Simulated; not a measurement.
# PdCl: pressure up to the limit of the methods, part 2 of 2

Aim: compress PdCl (CsCl type) step by step, far beyond the usual range, and follow pressure and electronic structure. The runs shown use LAPW, crystal datasets and norm-conserving. Companion runs by PAW are cited. Its runs: the reference run (LAPW); volume scaled by 1 (crystal datasets and norm-conserving); volume scaled by 0.95 (LAPW); volume scaled by 0.85 (LAPW); volume scaled by 0.75 (LAPW, crystal datasets and norm-conserving); volume scaled by 0.65 (LAPW and norm-conserving); volume scaled by 0.55 (LAPW, crystal datasets and norm-conserving); volume scaled by 0.45 (LAPW); volume scaled by 0.4 (LAPW, crystal datasets and norm-conserving).

DFT PBE; a cell built from a prototype (CsCl type), not taken from measurement. «Crystal datasets» are all-electron PAW datasets made for this crystal. Earlier steps stand in the parts before.

**11. Volume scaled by 0.65, norm-conserving**

Input file input.yaml:

```yaml
crystal:
  lattice:
    - [2.8131731804, 0.0, 0.0]
    - [0.0, 2.8131731804, 0.0]
    - [0.0, 0.0, 2.8131731804]
  atoms:
    - { symbol: Pd, position: [0.0, 0.0, 0.0] }
    - { symbol: Cl, position: [0.5, 0.5, 0.5] }
kpoints:
  mp_grid: { grid: [15, 15, 15] }
scf:
  occupations: { method: fermi_dirac, width: 0.08 }
hamiltonian:
  xc: pbe
  pseudopotentials: { kind: nc }
output:
  forces: true
  stress: true
  eigenvalues: true
```

Run with:

```bash
dft run input.yaml --threads 1 --pin off --max-ram 2048MiB --backend cpu --events-out ev --progress --plain --runs-dir out
```

Output, cut to the lines that bear on the results:

```text
[...]
Pseudopotentials: kind: nc
Pseudopotential: Pd, nc, valence charge 18, recommended cutoff 1115.666836 eV (normal), Pd.nc.paw
Pseudopotential: Cl, nc, valence charge 7, recommended cutoff 789.130201 eV (normal), Cl.nc.paw (PseudoDojo's, or run here from an input of PseudoDojo's: the run reads no file of this project's for it)
Functional definition: PBE
[...]
Crystal: 2 atoms, lattice volume = 22.263 Å³
[...]
--- Stress (GPa, compression-positive) ---
      102.056924      -0.000000       0.000000
        0.000000     102.056924       0.000000
        0.000000       0.000000     102.056924
  P = ⅓ Tr σ = 102.0569 GPa (1020.569 kbar)
--- Band table (eV; the first three rows and the last of 120) ---
  k-point 0: bands = ["-62.3074", "-28.0557", "-28.0557", "-28.0557", "1.8890", "16.4171", "16.4171", "18.1195", "18.1195", "18.1195", "20.0549", "20.0549", "20.0549", "25.2984", "30.9230", "30.9230", "39.1888"]
[...]
```

Run time: 4.4 s. Hardware: 1 thread of Intel Xeon 6975P-C (Granite Rapids), shared host; peak memory 0.43 GiB.

Read from it: pressure 102.06 GPa; no gap.

**12. Volume scaled by 0.55, LAPW**

Input file input.yaml:

```yaml
crystal:
  lattice:
    - [2.660804171, 0.0, 0.0]
    - [0.0, 2.660804171, 0.0]
    - [0.0, 0.0, 2.660804171]
  atoms:
    - { symbol: Pd, position: [0.0, 0.0, 0.0] }
    - { symbol: Cl, position: [0.5, 0.5, 0.5] }
kpoints:
  mp_grid: { grid: [15, 15, 15] }
scf:
  occupations: { method: fermi_dirac, width: 0.08 }
hamiltonian:
  xc: pbe
  pseudopotentials: { kind: all_electron, lapw: { basis_error: 0.001 } }
output:
  forces: true
  stress: true
  eigenvalues: true
  populations: true
```

Run with:

```bash
dft run input.yaml --threads 1 --pin off --max-ram 2048MiB --backend cpu --events-out ev --progress --plain --runs-dir out
```

Output, cut to the lines that bear on the results:

```text
Pd: projections on atomic orbitals take those of the free atom 1s2 2s2 2p6 3s2 3p6 3d10 4s2 4p6 4d10, of charge +0.00 (hamiltonian.pseudopotentials.projection_atoms)
Cl: projections on atomic orbitals take those of the free atom 1s2 2s2 2p6 3s2 3p5, of charge +0.00 (hamiltonian.pseudopotentials.projection_atoms)
[...]
--- Stress (GPa, compression-positive) ---
      219.742326       0.000000       0.000000
        0.000000     219.742326       0.000000
        0.000000       0.000000     219.742326
  P = ⅓ Tr σ = 219.7423 GPa (2197.423 kbar)
--- Band table (eV; the first three rows and the last of 120) ---
[... band rows left out ...]
[...]
--- Löwdin populations: 2 sites ---
  site symbol       q [e]
     0     Pd     45.2724
     1     Cl     17.3578
  spilling = 0.005870 (of n_electrons = 63.000000)
```

Run time: 11 s. Hardware: 1 thread of Intel Xeon 6975P-C (Granite Rapids), shared host; peak memory 0.5 GiB.

Read from it: pressure 219.74 GPa; no gap.

**13. Volume scaled by 0.55, crystal datasets**

Edit input.yaml of step 12 so:

```diff
@@ -14,3 +14,3 @@
   xc: pbe
-  pseudopotentials: { kind: all_electron, lapw: { basis_error: 0.001 } }
+  pseudopotentials: { kind: all_electron, datasets: crystal }
 output:
@@ -19,2 +19 @@
   eigenvalues: true
-  populations: true
```

Run with:

```bash
dft run input.yaml --threads 1 --pin off --max-ram 2048MiB --backend cpu --events-out ev --progress --plain --runs-dir out
```

Output, cut to the lines that bear on the results:

```text
[...]
[... 1 set-up line as earlier in the session ...]
Pseudopotential: Pd, paw, valence charge 18, recommended cutoff 480 eV (normal), Koelling and Harmon's equation, gaussian nucleus
Pseudopotential: Cl, paw, valence charge 7, recommended cutoff 480 eV (normal), Koelling and Harmon's equation, gaussian nucleus
[... 1 set-up line as earlier in the session ...]
[...]
Crystal: 2 atoms, lattice volume = 18.838 Å³
[...]
--- Stress (GPa, compression-positive) ---
      219.741880       0.000000       0.000000
        0.000000     219.741880       0.000000
        0.000000      -0.000000     219.741880
  P = ⅓ Tr σ = 219.7419 GPa (2197.419 kbar)
  It holds what live shells' own plane waves past their cutoff add
--- Band table (eV; the first three rows and the last of 120) ---
  k-point 0: bands = ["7.1873", "21.7995", "21.7995", "24.9139", "24.9139", "24.9139", "26.5778", "26.5778", "26.5778", "34.4068", "38.0697"]
[...]
```

It took 8.9 s on 1 thread of Intel Xeon 6975P-C (Granite Rapids), shared host; peak memory 0.68 GiB.

Result: pressure 219.74 GPa; no gap.

**14. Volume scaled by 0.55, norm-conserving**

Edit input.yaml of step 13 so:

```diff
@@ -14,3 +14,3 @@
   xc: pbe
-  pseudopotentials: { kind: all_electron, datasets: crystal }
+  pseudopotentials: { kind: nc }
 output:
```

Run with:

```bash
dft run input.yaml --threads 1 --pin off --max-ram 2048MiB --backend cpu --events-out ev --progress --plain --runs-dir out
```

Output, cut to the lines that bear on the results:

```text
[...]
[... 4 set-up lines as earlier in the session ...]
[...]
Crystal: 2 atoms, lattice volume = 18.838 Å³
[...]
--- Stress (GPa, compression-positive) ---
      219.387739       0.000000       0.000000
        0.000000     219.387739       0.000000
        0.000000       0.000000     219.387739
  P = ⅓ Tr σ = 219.3877 GPa (2193.877 kbar)
--- Band table (eV; the first three rows and the last of 120) ---
  k-point 0: bands = ["-57.9131", "-23.6432", "-23.6432", "-23.6432", "5.1283", "19.7452", "19.7452", "22.8498", "22.8498", "22.8498", "24.5204", "24.5204", "24.5204", "32.3459", "36.0140", "36.0140", "45.1549"]
[...]
```

Wall time 3.7 s (1 thread of Intel Xeon 6975P-C (Granite Rapids), shared host); peak memory 0.4 GiB.

Result: pressure 219.39 GPa; no gap.

**15. Volume scaled by 0.45, LAPW**

Input file input.yaml:

```yaml
crystal:
  lattice:
    - [2.4886444514, 0.0, 0.0]
    - [0.0, 2.4886444514, 0.0]
    - [0.0, 0.0, 2.4886444514]
  atoms:
    - { symbol: Pd, position: [0.0, 0.0, 0.0] }
    - { symbol: Cl, position: [0.5, 0.5, 0.5] }
kpoints:
  mp_grid: { grid: [15, 15, 15] }
scf:
  occupations: { method: fermi_dirac, width: 0.08 }
hamiltonian:
  xc: pbe
  pseudopotentials: { kind: all_electron, lapw: { basis_error: 0.001 } }
output:
  forces: true
  stress: true
  eigenvalues: true
  populations: true
```

Run with:

```bash
dft run input.yaml --threads 1 --pin off --max-ram 2048MiB --backend cpu --events-out ev --progress --plain --runs-dir out
```

Output, cut to the lines that bear on the results:

```text
Pd: projections on atomic orbitals take those of the free atom 1s2 2s2 2p6 3s2 3p6 3d10 4s2 4p6 4d10, of charge +0.00 (hamiltonian.pseudopotentials.projection_atoms)
Cl: projections on atomic orbitals take those of the free atom 1s2 2s2 2p6 3s2 3p5, of charge +0.00 (hamiltonian.pseudopotentials.projection_atoms)
[...]
  atom   2  Cl     0.00000000    -0.00000000     0.00000000
[...]
--- Stress (GPa, compression-positive) ---
      487.962312       0.000000       0.000000
        0.000000     487.962312       0.000000
        0.000000       0.000000     487.962312
  P = ⅓ Tr σ = 487.9623 GPa (4879.623 kbar)
--- Band table (eV; the first three rows and the last of 120) ---
[...]
--- Löwdin populations: 2 sites ---
  site symbol       q [e]
     0     Pd     45.2510
     1     Cl     17.2850
  spilling = 0.007364 (of n_electrons = 63.000000)
```

It took 13 s on 1 thread of Intel Xeon 6975P-C (Granite Rapids), shared host; peak memory 0.53 GiB.

In short: pressure 487.96 GPa; no gap.

**16. Volume scaled by 0.4, LAPW**

Input file input.yaml:

```yaml
crystal:
  lattice:
    - [2.3928309271, 0.0, 0.0]
    - [0.0, 2.3928309271, 0.0]
    - [0.0, 0.0, 2.3928309271]
  atoms:
    - { symbol: Pd, position: [0.0, 0.0, 0.0] }
    - { symbol: Cl, position: [0.5, 0.5, 0.5] }
kpoints:
  mp_grid: { grid: [15, 15, 15] }
  band_path:
    path:
      - [0.0, 0.0, 0.0]
      - [0.0, 0.5, 0.0]
      - [0.5, 0.5, 0.0]
      - [0.0, 0.0, 0.0]
      - [0.5, 0.5, 0.5]
      - [0.0, 0.5, 0.0]
      - [0.5, 0.5, 0.5]
      - [0.5, 0.5, 0.0]
    npoints: 8
scf:
  occupations: { method: fermi_dirac, width: 0.08 }
hamiltonian:
  xc: pbe
  pseudopotentials: { kind: all_electron, lapw: { basis_error: 0.001 } }
output:
  forces: true
  stress: true
  eigenvalues: true
  populations: true
  dos: { projected: true, de: 0.2, e_range: [-14, 8] }
```

Run with:

```bash
dft run input.yaml --threads 1 --pin off --max-ram 2048MiB --backend cpu --events-out ev --progress --plain --runs-dir out
```

Output, cut to the lines that bear on the results:

```text
Pd: projections on atomic orbitals take those of the free atom 1s2 2s2 2p6 3s2 3p6 3d10 4s2 4p6 4d10, of charge +0.00 (hamiltonian.pseudopotentials.projection_atoms)
Cl: projections on atomic orbitals take those of the free atom 1s2 2s2 2p6 3s2 3p5, of charge +0.00 (hamiltonian.pseudopotentials.projection_atoms)
[...]
  atom   2  Cl     0.00000000    -0.00000000     0.00000000
[...]
--- Stress (GPa, compression-positive) ---
      741.015569       0.000000       0.000000
        0.000000     741.015569       0.000000
        0.000000       0.000000     741.015569
  P = ⅓ Tr σ = 741.0156 GPa (7410.156 kbar)
--- Band table (eV; the first three rows and the last of 120) ---
[...]
--- Löwdin populations: 2 sites ---
  site symbol       q [e]
     0     Pd     45.2261
     1     Cl     17.2155
  spilling = 0.008863 (of n_electrons = 63.000000)
```

It took 16 s on 1 thread of Intel Xeon 6975P-C (Granite Rapids), shared host; peak memory 0.55 GiB.

Read from it: pressure 741.02 GPa; no gap.

Levels at the path's labelled points, in eV from the Fermi level:

```tsv
point	band 22	band 23	band 24	band 25	band 26	band 27	band 28
Γ	-7.05	-6.46	-6.46	-6.46	6.64	6.64	8.69
X	-5.63	-3.33	-0.61	2.29	2.29	6.50	6.50
M	-9.57	-4.77	-3.52	-3.28	3.16	9.37	12.97
Γ	-7.05	-6.46	-6.46	-6.46	6.64	6.64	8.69
R	-3.06	-0.34	-0.34	-0.34	2.39	2.39	2.39
X	-5.63	-3.33	-0.61	2.29	2.29	6.50	6.50
R	-3.06	-0.34	-0.34	-0.34	2.39	2.39	2.39
M	-9.57	-4.77	-3.52	-3.28	3.16	9.37	12.97
```

States per cell, counted by energy window (eV from the Fermi level, on a grid of 0.20 eV):

```tsv
from	to	total	Pd 4d	Cl 3p
-10	-9	0.66	0.43	0.20
-9	-8	1.08	0.94	0.07
-8	-7	0.72	0.59	0.08
-7	-6	0.75	0.53	0.10
-6	-5	0.60	0.35	0.15
-5	-4	0.79	0.47	0.22
-4	-3	1.04	0.71	0.24
-3	-2	0.94	0.52	0.27
-2	-1	0.55	0.24	0.22
-1	0	0.70	0.26	0.34
0	1	0.71	0.26	0.33
1	2	0.44	0.16	0.19
2	3	0.22	0.03	0.04
3	4	0.85	0.05	0.03
4	5	0.58	0.04	0.02
```

**17. Volume scaled by 0.4, crystal datasets**

Input file input.yaml:

```yaml
crystal:
  lattice:
    - [2.3928309271, 0.0, 0.0]
    - [0.0, 2.3928309271, 0.0]
    - [0.0, 0.0, 2.3928309271]
  atoms:
    - { symbol: Pd, position: [0.0, 0.0, 0.0] }
    - { symbol: Cl, position: [0.5, 0.5, 0.5] }
kpoints:
  mp_grid: { grid: [15, 15, 15] }
scf:
  occupations: { method: fermi_dirac, width: 0.08 }
hamiltonian:
  xc: pbe
  pseudopotentials: { kind: all_electron, datasets: crystal }
output:
  forces: true
  stress: true
  eigenvalues: true
```

Run with:

```bash
dft run input.yaml --threads 1 --pin off --max-ram 2048MiB --backend cpu --events-out ev --progress --plain --runs-dir out
```

Output, cut to the lines that bear on the results:

```text
[...]
[... 1 set-up line as earlier in the session ...]
Pseudopotential: Pd, paw, valence charge 18, recommended cutoff 680 eV (normal), Koelling and Harmon's equation, gaussian nucleus
Pseudopotential: Cl, paw, valence charge 7, recommended cutoff 680 eV (normal), Koelling and Harmon's equation, gaussian nucleus
[... 1 set-up line as earlier in the session ...]
[...]
Crystal: 2 atoms, lattice volume = 13.700 Å³
[...]
--- Stress (GPa, compression-positive) ---
      741.015041      -0.000000       0.000000
       -0.000000     741.015041       0.000000
        0.000000       0.000000     741.015041
  P = ⅓ Tr σ = 741.0150 GPa (7410.150 kbar)
  It holds what live shells' own plane waves past their cutoff add
--- Band table (eV; the first three rows and the last of 120) ---
  k-point 0: bands = ["15.7712", "30.0203", "30.0203", "37.1400", "37.1400", "37.1400", "37.7269", "37.7269", "37.7269", "50.8324", "50.8324"]
[...]
```

Run time: 13 s. Hardware: 1 thread of Intel Xeon 6975P-C (Granite Rapids), shared host; peak memory 0.7 GiB.

Read from it: pressure 741.02 GPa; no gap.

**18. Volume scaled by 0.4, norm-conserving**

Edit input.yaml of step 17 so:

```diff
@@ -14,3 +14,3 @@
   xc: pbe
-  pseudopotentials: { kind: all_electron, datasets: crystal }
+  pseudopotentials: { kind: nc }
 output:
```

Run with:

```bash
dft run input.yaml --threads 1 --pin off --max-ram 2048MiB --backend cpu --events-out ev --progress --plain --runs-dir out
```

Output, cut to the lines that bear on the results:

```text
[...]
[... 4 set-up lines as earlier in the session ...]
[...]
Crystal: 2 atoms, lattice volume = 13.700 Å³
[...]
--- Stress (GPa, compression-positive) ---
      739.087411       0.000000       0.000000
        0.000000     739.087411      -0.000000
        0.000000       0.000000     739.087411
  P = ⅓ Tr σ = 739.0874 GPa (7390.874 kbar)
--- Band table (eV; the first three rows and the last of 120) ---
  k-point 0: bands = ["-47.8742", "-13.4426", "-13.4426", "-13.4426", "12.9304", "27.1882", "27.1882", "34.2807", "34.2807", "34.2807", "34.8863", "34.8863", "34.8863", "47.9869", "47.9869", "50.0288", "59.2966"]
[...]
```

It took 3.3 s on 1 thread of Intel Xeon 6975P-C (Granite Rapids), shared host; peak memory 0.37 GiB.

This run gives: pressure 739.09 GPa; no gap.

**19. The series in one table**

Rows by PAW come from runs of the same series that aren't printed here.

| method | volume over the first | volume (Å³/atom) | pressure (GPa) | SCF cycles, by the record's count |
| --- | --- | --- | --- | --- |
| LAPW | 1 | 17.126 | -0.03 | 8 |
| LAPW | 0.95 | 16.269 | 4.30 | 8 |
| LAPW | 0.85 | 14.557 | 18.63 | 7 |
| LAPW | 0.75 | 12.844 | 46.45 | 7 |
| LAPW | 0.65 | 11.132 | 102.19 | 7 |
| LAPW | 0.55 | 9.419 | 219.74 | 7 |
| LAPW | 0.45 | 7.707 | 487.96 | 7 |
| LAPW | 0.4 | 6.850 | 741.02 | 7 |
| PAW | 1 | 17.126 | 0.00 | 6 |
| PAW | 0.95 | 16.269 | 4.34 | 6 |
| PAW | 0.85 | 14.557 | 18.67 | 7 |
| PAW | 0.75 | 12.844 | 46.49 | 7 |
| PAW | 0.65 | 11.132 | 102.16 | 7 |
| PAW | 0.55 | 9.419 | 219.48 | 7 |
| PAW | 0.45 | 7.707 | 487.27 | 7 |
| PAW | 0.4 | 6.850 | 739.70 | 6 |
| PAW (cutoff 1000 eV) | 0.4 | 6.850 | 739.34 | 6 |
| crystal datasets | 1 | 17.126 | -0.02 | 9 |
| crystal datasets | 0.75 | 12.844 | 46.45 | 8 |
| crystal datasets | 0.55 | 9.419 | 219.74 | 9 |
| crystal datasets | 0.4 | 6.850 | 741.02 | 11 |
| norm-conserving | 1 | 17.126 | -0.06 | 7 |
| norm-conserving | 0.75 | 12.844 | 46.39 | 7 |
| norm-conserving | 0.65 | 11.132 | 102.06 | 7 |
| norm-conserving | 0.55 | 9.419 | 219.39 | 7 |
| norm-conserving | 0.4 | 6.850 | 739.09 | 8 |

**20. Outcome**

This closing draws on all 2 parts.

```
                                          quantity      value
                LAPW pressure at 0.4 of the volume  741.0 GPa
                 PAW pressure at 0.4 of the volume  739.7 GPa
PAW (cutoff 1000 eV) pressure at 0.4 of the volume  739.3 GPa
    crystal datasets pressure at 0.4 of the volume  741.0 GPa
     norm-conserving pressure at 0.4 of the volume  739.1 GPa
       fitted bulk modulus at zero pressure (LAPW)     83 GPa
                           its pressure derivative       4.93
```

**Reading.** By LAPW the pressure climbs to 741 GPa at 0.4 of the first volume. A third-order Birch-Murnaghan curve fits the range only roughly (B₀ = 83 GPa, B′ = 4.93, misfit at most 10.25 GPa). Where LAPW's pressure is over 3 GPa, PAW's departs from it by at most 0.8 %, at 0.95 of the volume. The ions are at rest, and the electrons smeared by 0.08 eV. PdCl has an odd count of electrons, so a run without spin can force a false metal and spoil its energy.

